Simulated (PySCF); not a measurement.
# IrBr₆ (-3): ligand-field states, spin distribution, part 2 of 2

PySCF 2.14.0. Atoms count from 0.

## Step 6: Ligand-field states: state-averaged CASSCF (basis x2c-TZVPall) in water

Job settings and geometry (Å):

```
{"job": {"kind": "lf", "basis": "x2c-TZVPall", "nevpt": true, "solvent": "water"}, "charge": -3, "metal": "Ir", "open_shell": "d6"}
Ir     0.000000     0.000000     0.000000
Br    -0.000000     2.535301     0.000000
Br     0.000000    -2.535301    -0.000000
Br     0.000000    -0.000000     2.535301
Br    -0.000000     0.000000    -2.535301
Br     2.535301     0.000000    -0.000000
Br    -2.535301    -0.000000     0.000000
```

Level: state-averaged CASSCF of the metal d shell, SC-NEVPT2 on the averaged canonical orbitals, state-interaction spin-orbit coupling.

Log:

```text
basis functions 369, electrons 290, active (6e, 5o)
stage 1: DIIS on the effective Fock matrix, level shift 0.30
cycle   1  E = -33446.0150147447  dE = -3.345e+04  max|g| = 2.058e+00
cycle   2  E = -33450.5311524401  dE = -4.516e+00  max|g| = 1.889e+00
cycle   3  E = -33452.7344855288  dE = -2.203e+00  max|g| = 1.000e+00
cycle   4  E = -33453.7197426825  dE = -9.853e-01  max|g| = 1.347e-01
cycle   5  E = -33453.7635563780  dE = -4.381e-02  max|g| = 6.099e-02
cycle   6  E = -33453.7691157976  dE = -5.559e-03  max|g| = 1.971e-02
cycle   7  E = -33453.7707034060  dE = -1.588e-03  max|g| = 2.186e-02
cycle   8  E = -33453.7710042083  dE = -3.008e-04  max|g| = 1.356e-02
cycle   9  E = -33453.7711055430  dE = -1.013e-04  max|g| = 6.172e-03
cycle  10  E = -33453.7711225820  dE = -1.704e-05  max|g| = 3.261e-03
cycle  11  E = -33453.7711278126  dE = -5.231e-06  max|g| = 1.455e-03
...
cycle  33  E = -33453.7711292591  dE = -6.548e-11  max|g| = 2.483e-05
cycle  34  E = -33453.7711292589  dE =  1.746e-10  max|g| = 2.864e-05
cycle  35  E = -33453.7711292572  dE =  1.703e-09  max|g| = 2.526e-05
cycle  36  E = -33453.7711292527  dE =  4.504e-09  max|g| = 3.649e-05
cycle  37  E = -33453.7711292418  dE =  1.092e-08  max|g| = 5.435e-05
cycle  38  E = -33453.7711292158  dE =  2.601e-08  max|g| = 8.736e-05
cycle  39  E = -33453.7711291546  dE =  6.115e-08  max|g| = 1.279e-04
cycle  40  E = -33453.7711290113  dE =  1.433e-07  max|g| = 2.463e-04
stage 2: quasi-Newton rotations from the point of smallest gradient
cycle  42  E = -33453.7711292601  dE = -9.604e-10  max|g| = 4.658e-05
cycle  43  E = -33453.7711292630  dE = -2.903e-09  max|g| = 5.649e-06
converged average energy = -33453.7711292630

 mult deg   label        CASSCF/cm-1   NEVPT2/cm-1
   1   1   1A1g                0.0           0.0
   3   3   3T1g            11459.5       21346.3
   3   3   3T2g            15498.4       24774.5
   1   3   1T1g            16188.0       25664.0
   1   3   1T2g            23681.6       32087.4
   5   3   5T2g            17979.8       35954.6
   3   3   3T1g            29304.8       45331.4
   3   3   3T2g            30129.6       46189.1
   3   3   3T2g            34102.7       48392.2
   3   3   3T1g            33422.3       49549.5
   3   2   3Eg             33755.6       49902.2
   1   3   1T2g            35706.1       51071.2
   1   2   1Eg             36309.8       51776.7
   1   1   1A1g            37418.1       52686.4
   1   3   1T2g            41293.0       55162.9
   1   3   1T1g            41164.9       55687.7
   3   3   3T1g            43884.8       56082.1
   1   1   1A2g            41775.4       56237.7
   5   2   5Eg             37775.1       59580.8
   3   1   3A2g            44124.4       60064.2
   1   2   1Eg             48749.3       61848.2
   1   3   1T2g            50999.5       63936.9
   3   2   3Eg             49910.2       69570.9
   1   2   1Eg             55820.5       71061.7
   3   3   3T1g            53051.4       72674.9
   3   3   3T2g            53657.0       73290.6
   3   1   3A1g            54170.7       73708.3
   3   2   3Eg             56311.1       74553.5
   1   1   1A1g            59239.6       75181.0
   3   1   3A2g            60441.4       76041.3
   1   3   1T2g            59706.5       77039.3
   1   1   1A2g            59267.7       77680.4
   1   3   1T1g            61383.5       78895.0
   1   2   1Eg             69907.7       79795.6
   1   1   1A1g            71159.0       81285.7
   3   3   3T2g            67659.5       83046.8
   3   3   3T1g            68041.2       83788.9
   1   3   1T1g            73314.2       87696.9
   1   3   1T2g            72833.9       89246.8
   3   3   3T1g            79106.0       98274.0
   1   3   1T2g            92272.6      106155.3
   1   2   1Eg             88455.3      106391.5
   1   1   1A1g           107312.3      116674.8

spin-orbit levels / cm-1
      0.00  x1  1A1g 0.91 3T1g 0.09
  18989.61  x2  3T1g 0.68 3T2g 0.25 5T2g 0.05
  19943.70  x3  3T1g 0.83 3T2g 0.06 1T2g 0.04
  20191.26  x3  3T2g 0.39 3T1g 0.34 1T1g 0.19
  24840.54  x1  3T1g 0.76 5T2g 0.10 1A1g 0.09
  25212.70  x3  3T1g 0.58 3T2g 0.24 1T1g 0.11
  26376.75  x2  3T2g 0.68 3T1g 0.28
  27564.98  x3  3T2g 0.86 5T2g 0.06 3T1g 0.06
  28716.34  x1  3T2g 0.96
  28834.23  x3  1T1g 0.64 3T2g 0.29
  33244.01  x3  1T2g 0.84 3T1g 0.05 3T2g 0.05
  34442.25  x3  5T2g 0.85 3T2g 0.06 3A2g 0.05
  37225.09  x3  5T2g 0.91 3T2g 0.04
  37249.25  x2  5T2g 0.90 3T2g 0.04
  39706.33  x3  5T2g 0.89 3T1g 0.04
  39820.48  x3  5T2g 0.85 3T1g 0.06 3T1g 0.05
  39952.08  x1  5T2g 0.80 3T1g 0.09 3T1g 0.08
  43058.97  x2  3T1g 0.47 3T2g 0.19 3T2g 0.16
  45500.66  x1  3T1g 0.68 1A1g 0.14 3T1g 0.06
  45660.35  x3  3T2g 0.54 3T1g 0.34
  46109.42  x3  3T1g 0.54 3T2g 0.31 3T2g 0.05
  46874.70  x1  3T2g 0.68 3T2g 0.28
  46969.20  x3  3T1g 0.49 3T2g 0.15 3T2g 0.15
  47614.08  x2  3T2g 0.38 3T1g 0.37 3T2g 0.18
  48109.03  x3  3T2g 0.43 3T1g 0.16 3T1g 0.14
  48653.85  x3  3T2g 0.30 1T2g 0.25 3T1g 0.18
```

Run time: 6.8 min. Hardware: 1 thread of Intel Xeon 6975P-C, shared host; peak memory 1.2 GiB.

Warnings kept with the result: strongly covalent, metal-shell active space is small for this complex.

Key values:

```tsv
quantity	value
spin-orbit constant ζ	3300 cm⁻¹
```

Powder susceptibility:

```tsv
T (K)	χT (cm³ K/mol)	μ(eff)
2	0.000	0.03
20	0.001	0.10
100	0.007	0.23
300	0.020	0.40
```

## Step 7: Ligand-field states: state-averaged CASSCF (avg hs) in water

Settings changed since step 6:

```diff
@@ -1,2 +1,2 @@
-{"job": {"kind": "lf", "basis": "x2c-TZVPall", "nevpt": true, "solvent": "water"}, "charge": -3, "metal": "Ir", "open_shell": "d6"}
+{"job": {"kind": "lf", "basis": {"metal": "x2c-TZVPall", "ligand": "x2c-SVPall"}, "nevpt": true, "solvent": "water", "avg": "hs"}, "charge": -3, "metal": "Ir", "open_shell": "d6"}
 Ir     0.000000     0.000000     0.000000
```

Level: state-averaged CASSCF of the metal d shell, SC-NEVPT2 on the averaged canonical orbitals, state-interaction spin-orbit coupling.

Log:

```text
basis functions 273, electrons 290, active (6e, 5o)
stage 1: DIIS on the effective Fock matrix, level shift 0.30
cycle   1  E = -33445.2502513800  dE = -3.345e+04  max|g| = 2.097e+00
cycle   2  E = -33449.4155783356  dE = -4.165e+00  max|g| = 1.298e+00
cycle   3  E = -33450.8341749186  dE = -1.419e+00  max|g| = 7.177e-01
cycle   4  E = -33451.0907758337  dE = -2.566e-01  max|g| = 6.468e-02
cycle   5  E = -33451.1000531971  dE = -9.277e-03  max|g| = 3.179e-02
cycle   6  E = -33451.1031503700  dE = -3.097e-03  max|g| = 1.474e-02
cycle   7  E = -33451.1038150227  dE = -6.647e-04  max|g| = 1.604e-02
cycle   8  E = -33451.1040208035  dE = -2.058e-04  max|g| = 6.356e-03
cycle   9  E = -33451.1040518489  dE = -3.105e-05  max|g| = 3.178e-03
cycle  10  E = -33451.1040557148  dE = -3.866e-06  max|g| = 2.163e-03
cycle  11  E = -33451.1040569086  dE = -1.194e-06  max|g| = 1.274e-03
cycle  12  E = -33451.1040582792  dE = -1.371e-06  max|g| = 7.062e-04
cycle  13  E = -33451.1040588577  dE = -5.785e-07  max|g| = 5.065e-04
cycle  14  E = -33451.1040586633  dE =  1.944e-07  max|g| = 5.817e-04
cycle  15  E = -33451.1040584499  dE =  2.134e-07  max|g| = 6.102e-04
cycle  16  E = -33451.1040583574  dE =  9.255e-08  max|g| = 6.744e-04
cycle  17  E = -33451.1040582880  dE =  6.937e-08  max|g| = 7.156e-04
cycle  18  E = -33451.1040581724  dE =  1.156e-07  max|g| = 6.850e-04
cycle  19  E = -33451.1040578613  dE =  3.112e-07  max|g| = 7.467e-04
cycle  20  E = -33451.1040572258  dE =  6.355e-07  max|g| = 8.390e-04
cycle  21  E = -33451.1040563405  dE =  8.853e-07  max|g| = 9.767e-04
cycle  22  E = -33451.1040548630  dE =  1.478e-06  max|g| = 1.129e-03
cycle  23  E = -33451.1040515413  dE =  3.322e-06  max|g| = 1.380e-03
cycle  24  E = -33451.1040414747  dE =  1.007e-05  max|g| = 2.097e-03
cycle  25  E = -33451.1040012535  dE =  4.022e-05  max|g| = 4.729e-03
cycle  26  E = -33451.1038139133  dE =  1.873e-04  max|g| = 1.068e-02
stage 2: quasi-Newton rotations from the point of smallest gradient
cycle  28  E = -33451.1040594432  dE = -5.855e-07  max|g| = 4.097e-04
cycle  29  E = -33451.1040597119  dE = -2.687e-07  max|g| = 1.101e-04
cycle  30  E = -33451.1040597243  dE = -1.241e-08  max|g| = 4.229e-05
cycle  31  E = -33451.1040597255  dE = -1.208e-09  max|g| = 5.437e-06
converged average energy = -33451.1040597255

 mult deg   label        CASSCF/cm-1   NEVPT2/cm-1
   1   1   1A1g                0.0           0.0
   3   3   3T1g            11257.3       21138.4
   3   3   3T2g            15445.6       24887.6
   1   3   1T1g            16481.7       25809.0
   1   3   1T2g            24446.5       32750.6
   5   3   5T2g            16915.5       35245.0
   3   3   3T1g            29252.9       45436.4
   3   3   3T2g            30231.3       46288.7
   3   3   3T2g            34538.2       48765.4
   3   3   3T1g            33742.1       49711.3
   3   2   3Eg             34040.1       50087.5
   1   3   1T2g            36359.7       51505.6
   1   2   1Eg             36858.6       52219.4
   1   1   1A1g            38054.4       53175.1
   1   3   1T2g            42443.4       55899.1
   1   3   1T1g            41992.7       56469.2
   1   1   1A2g            42582.3       57079.9
   3   3   3T1g            44744.8       57328.0
   5   2   5Eg             36798.5       59387.9
   3   1   3A2g            44859.7       60816.8
   1   2   1Eg             50082.8       63025.9
   1   3   1T2g            52313.1       65552.9
   3   2   3Eg             50156.3       70115.9
   1   2   1Eg             56946.7       72537.5
   3   3   3T1g            53469.0       73137.5
   3   3   3T2g            54113.6       73868.3
   3   1   3A1g            54653.1       74377.9
   3   2   3Eg             57078.3       75311.8
   1   1   1A1g            60541.3       76596.8
   3   1   3A2g            62001.9       76928.8
   1   3   1T2g            60919.7       77822.5
   1   1   1A2g            60331.9       78612.4
   1   3   1T1g            62691.7       79905.2
   1   2   1Eg             72636.2       81526.5
   1   1   1A1g            73674.3       83477.2
   3   3   3T2g            69254.8       84426.5
   3   3   3T1g            69575.1       85291.4
   1   3   1T1g            75459.6       89424.4
   1   3   1T2g            74561.3       91134.0
   3   3   3T1g            80207.9       99474.4
   1   3   1T2g            94943.1      107942.3
   1   2   1Eg             90177.7      108175.2
   1   1   1A1g           111127.2      119282.0

spin-orbit levels / cm-1
      0.00  x1  1A1g 0.90 3T1g 0.10
  18777.41  x2  3T1g 0.67 3T2g 0.24 5T2g 0.05
  19785.86  x3  3T1g 0.83 3T2g 0.05 1T2g 0.04
  20061.40  x3  3T2g 0.38 3T1g 0.34 1T1g 0.18
  24895.93  x1  3T1g 0.72 5T2g 0.12 1A1g 0.10
  25296.41  x3  3T1g 0.56 3T2g 0.25 1T1g 0.12
  26596.11  x2  3T2g 0.67 3T1g 0.27
  27837.79  x3  3T2g 0.83 5T2g 0.08 3T1g 0.05
  29172.40  x1  3T2g 0.95
  29227.39  x3  1T1g 0.63 3T2g 0.28 5T2g 0.04
  33833.62  x3  5T2g 0.47 1T2g 0.37 3T2g 0.05
  34150.29  x3  1T2g 0.49 5T2g 0.38 3T2g 0.04
  36863.24  x3  5T2g 0.90 3T2g 0.05
  36885.25  x2  5T2g 0.89 3T2g 0.05
  39416.77  x3  5T2g 0.89 3T1g 0.04
  39565.10  x3  5T2g 0.84 3T1g 0.07 3T1g 0.05
  39740.09  x1  5T2g 0.79 3T1g 0.09 3T1g 0.09
  43244.36  x2  3T1g 0.46 3T2g 0.20 3T2g 0.15
  45811.20  x1  3T1g 0.68 1A1g 0.13 5Eg 0.07
  45945.23  x3  3T2g 0.54 3T1g 0.34
  46381.41  x3  3T1g 0.53 3T2g 0.33 3T2g 0.04
  47315.10  x1  3T2g 0.65 3T2g 0.31 5Eg 0.03
  47390.86  x3  3T1g 0.48 3T2g 0.15 3T2g 0.15
  47949.05  x2  3T1g 0.38 3T2g 0.37 3T2g 0.17
  48469.70  x3  3T2g 0.41 3T1g 0.17 3T1g 0.14
  48985.25  x3  3T2g 0.27 1T2g 0.25 3T1g 0.19
```

It took 2.5 min on 1 thread of Intel Xeon 6975P-C, shared host; peak memory 1.5 GiB.

Warnings kept with the result: strongly covalent, metal-shell active space is small for this complex.

From this job:

```tsv
quantity	value
spin-orbit constant ζ	3498 cm⁻¹
```

Powder susceptibility:

```tsv
T (K)	χT (cm³ K/mol)	μ(eff)
2	0.000	0.04
20	0.002	0.11
100	0.008	0.26
300	0.024	0.44
```

## Step 8: The runs side by side

From the NEVPT2 states (cm⁻¹; the spread is that of the fitted one-electron ligand-field levels):

```tsv
step	setting	ground state	next state	orbital spread	Racah B	ζ	μ(eff), 300 K
3	as given	1A1g	3T1g at 21251	24515	581	3318	0.41
6	basis x2c-TZVPall	1A1g	3T1g at 21346	24207	564	3300	0.40
7	avg hs	1A1g	3T1g at 21138	24423	606	3498	0.44
```

## Step 9: Results

This closing draws on all 2 parts.

```
                                                         quantity                 value
                                                      point group                    Oh
                             rotational constants (main isotopes)  0.25, 0.25, 0.25 GHz
   spin-orbit constant ζ (step 3, state-averaged CASSCF in water)             3318 cm⁻¹
ground multiplicity, μ(eff) at 300 K (step 3, 6 donors at 2.54 Å)            1, 0.41 μB
ground multiplicity, μ(eff) at 300 K (step 6, 6 donors at 2.54 Å)            1, 0.40 μB
ground multiplicity, μ(eff) at 300 K (step 7, 6 donors at 2.54 Å)            1, 0.44 μB
```

What this shows: Over 22 steps the energy fell by 0.044 eV; of the close pairs, Ir0–Br6 changed most, 2.564 to 2.535 Å. No frequency check was run at this level, so the end point may be a saddle. In step 3, χT goes from 0.00 at 2 K to 0.02 cm³ K/mol at 300 K: the ground level is non-magnetic, and only a small temperature-independent term remains. The bonding is strongly covalent, and an active space of the metal's shell alone is small for it, so these values are rough.
